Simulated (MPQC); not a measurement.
**Two attempts at SiH3I (SiIH3)**

Aim: energy and forces of SiH3I (SiIH3) at HF/3-21G.

Program for the calculation: MPQC 2.3.1.

8 further runs of the same task are left out: 8 set aside as unsound or not needed.

### Step 1. The structure to begin with

SiH3I has 5 atoms, charge 0, and is taken as a singlet. SMILES: `[H][Si]([H])([H])I`. Geometry: relaxed at GFN2-xTB.

Bond lengths: Si1–I2 2.462 Å, Si1–H3 1.453 Å, Si1–H4 1.453 Å, Si1–H5 1.453 Å. Angles: I2–Si1–H3 106.0°, I2–Si1–H4 106.0°, I2–Si1–H5 105.9°, H3–Si1–H4 112.7°, H3–Si1–H5 112.7°, H4–Si1–H5 112.7°.

### Step 2. The input as first written

Contents of mol.in:

```
% emacs should use -*- KeyVal -*- mode
molecule<Molecule>: (
    symmetry = c1
    unit = angstrom
    { atoms geometry } = {
        Si [ -0.001090     0.002730    -0.252320 ]
        I  [ 0.012840    -0.021320     2.209560 ]
        H  [ 1.392630     0.011160    -0.661470 ]
        H  [ -0.706300     1.212930    -0.637070 ]
        H  [ -0.698070    -1.205500    -0.658700 ]
    }
)
basis<GaussianBasisSet>: (
    name = "3-21G"
    molecule = $:molecule
    basisdir = "."
    puream = yes
)
mpqc: (
    checkpoint = no
    savestate = no
    restart = no
    do_energy = yes
    do_gradient = yes
    optimize = no
    mole<CLHF>: (
        molecule = $:molecule
        basis = $:basis
        total_charge = 0
        memory = 1000000000
        print_evals = yes
        maxiter = 1
    )
)
```

The basis set 3-21G is read from a file made from the Basis Set Exchange's data (not shown).

On the command line:

```console
$ mpqc -o mol.out mol.in
```

Output:

```text
MPQC: Massively Parallel Quantum Chemistry
                                   Version 2.3.1

  Using IntegralV3 by default for molecular integrals evaluation

  CLSCF::init: total charge = 0

  docc = [ 35 ]
  nbasis = 50

  Molecular formula H3ISi

  MPQC options:
    matrixkit     = <ReplSCMatrixKit>
    restart       = no
    checkpoint    = no
    savestate     = no
    do_energy     = yes
    do_gradient   = yes
    optimize      = no
    write_pdb     = no
    print_mole    = yes
    print_timings = yes

  SCF::compute: energy accuracy = 1.0000000e-08

  nuclear repulsion energy =  201.8579812523

  integral intermediate storage = 264419 bytes
  integral cache = 999715181 bytes
  Starting from core Hamiltonian guess

  Using symmetric orthogonalization.
  n(basis):            50
  Maximum orthogonalization residual = 3.53081
  Minimum orthogonalization residual = 0.019334
  Beginning iterations.  Basis is 3-21G.
  iter     1 energy = -7174.8358778414 delta = 4.03251e-01

  A
        1 -1170.54304    2.00000
        2 -180.49854    2.00000
        3 -168.75573    2.00000
        4 -168.75378    2.00000
        5 -168.75378    2.00000
        6  -68.79131    2.00000
        7  -38.12538    2.00000
        8  -33.02162    2.00000
        9  -33.02162    2.00000
       10  -33.01474    2.00000
       11  -24.51149    2.00000
       12  -24.50630    2.00000
       13  -24.50630    2.00000
       14  -24.49127    2.00000
       15  -24.49127    2.00000
       16   -7.36919    2.00000
       17   -6.31069    2.00000
       18   -5.48745    2.00000
       19   -5.48744    2.00000
       20   -5.43875    2.00000
       21   -4.45094    2.00000
       22   -4.45091    2.00000
       23   -4.42372    2.00000
       24   -2.54133    2.00000
       25   -2.53576    2.00000
       26   -2.53576    2.00000
       27   -2.51961    2.00000
[... 10 lines of this table left out ...]
       38    0.17733    0.00000
       39    0.23483    0.00000
       40    0.41109    0.00000
       41    0.44170    0.00000
       42    0.44174    0.00000
       43    0.49088    0.00000
       44    0.57373    0.00000
       45    0.57663    0.00000
       46    0.57667    0.00000
       47    0.68709    0.00000
       48    1.29851    0.00000
       49    1.32494    0.00000
       50    1.32505    0.00000

  HOMO is    35   A =  -0.377872
  LUMO is    36   A =   0.065350

  total scf energy = -7174.8358778414

  SCF::compute: gradient accuracy = 1.0000000e-06

  Total Gradient:
       1  Si   0.0001754680   0.0000204410   0.0117462159
       2   I  -0.0002129548   0.0002672323  -0.0311188044
       3   H  -0.0097542946  -0.0000941125   0.0064953748
       4   H   0.0049559006  -0.0085358555   0.0063442489
       5   H   0.0048358807   0.0083422946   0.0065329648
ERROR: SC EXCEPTION RAISED:
terminate called after throwing an instance of 'sc::ToleranceExceeded'
```

Wall time 1.9 s (1 thread of Intel Xeon at 2.50GHz (Skylake/Cascade Lake), shared host); peak memory 0.55 GiB.

### Step 3. Reading the log

The run stopped without converging.

The fault: the iteration cap is too low for convergence. To mend it: raise the iteration cap from 1.

### Step 4. Second attempt

Contents of run.in:

```
molecule<Molecule>: (
   symmetry = c1
   unit = angstrom
   { atoms geometry } = {
      Si [ -0.001090     0.002730    -0.252320 ]
      I  [ 0.012840    -0.021320     2.209560 ]
      H  [ 1.392630     0.011160    -0.661470 ]
      H  [ -0.706300     1.212930    -0.637070 ]
      H  [ -0.698070    -1.205500    -0.658700 ]
   }
)
basis<GaussianBasisSet>: (
   name = "3-21G"
   molecule = $:molecule
   basisdir = "."
   puream = yes
)
mpqc: (
   checkpoint = no
   savestate = no
   restart = no
   do_energy = yes
   do_gradient = yes
   optimize = no
   mole<CLHF>: (
      molecule = $:molecule
      basis = $:basis
      total_charge = 0
      memory = 1000000000
      print_evals = yes
      maxiter = 100
   )
)
```

The basis set 3-21G is read from a file made from the Basis Set Exchange's data (not shown).

On the command line:

```console
$ mpqc run.in > run.out
```

Output:

```text
MPQC: Massively Parallel Quantum Chemistry
[...]
  CLSCF::init: total charge = 0
[...]
  nbasis = 50
[...]
  iter     1 energy = -7174.8358778414 delta = 4.03251e-01
[...]
  LUMO is    36   A =   0.086216
  total scf energy = -7176.4476240057
[...]
Value of the MolecularEnergy: -7176.4476240057
  Gradient of the MolecularEnergy:
      1    0.0001920827
      2    0.0000173697
      3    0.0125151268
      4   -0.0002216893
      5    0.0002753200
      6   -0.0321311488
      7   -0.0081270557
      8   -0.0000922257
      9    0.0065655834
     10    0.0041316109
     11   -0.0071312728
     12    0.0064432643
[...]
      symmetry = c1
[...]
```

It took 6.9 s on 1 thread of Intel Xeon at 2.50GHz (Skylake/Cascade Lake), shared host; peak memory 0.55 GiB.

### Step 5. What came out

Level: HF/3-21G.

| quantity | value |
| --- | --- |
| total energy | -7176.44762 Eh |
| HOMO energy | -9.98 eV |
| LUMO energy | 2.35 eV |
| HOMO–LUMO gap | 12.32 eV |
| largest force on an atom | 1.652 eV/Å |

**Reading.** The largest force is 1.65 eV/Å: the shape isn't a stationary point for this species at this level. Relativity is left out although the molecule holds a heavy atom.
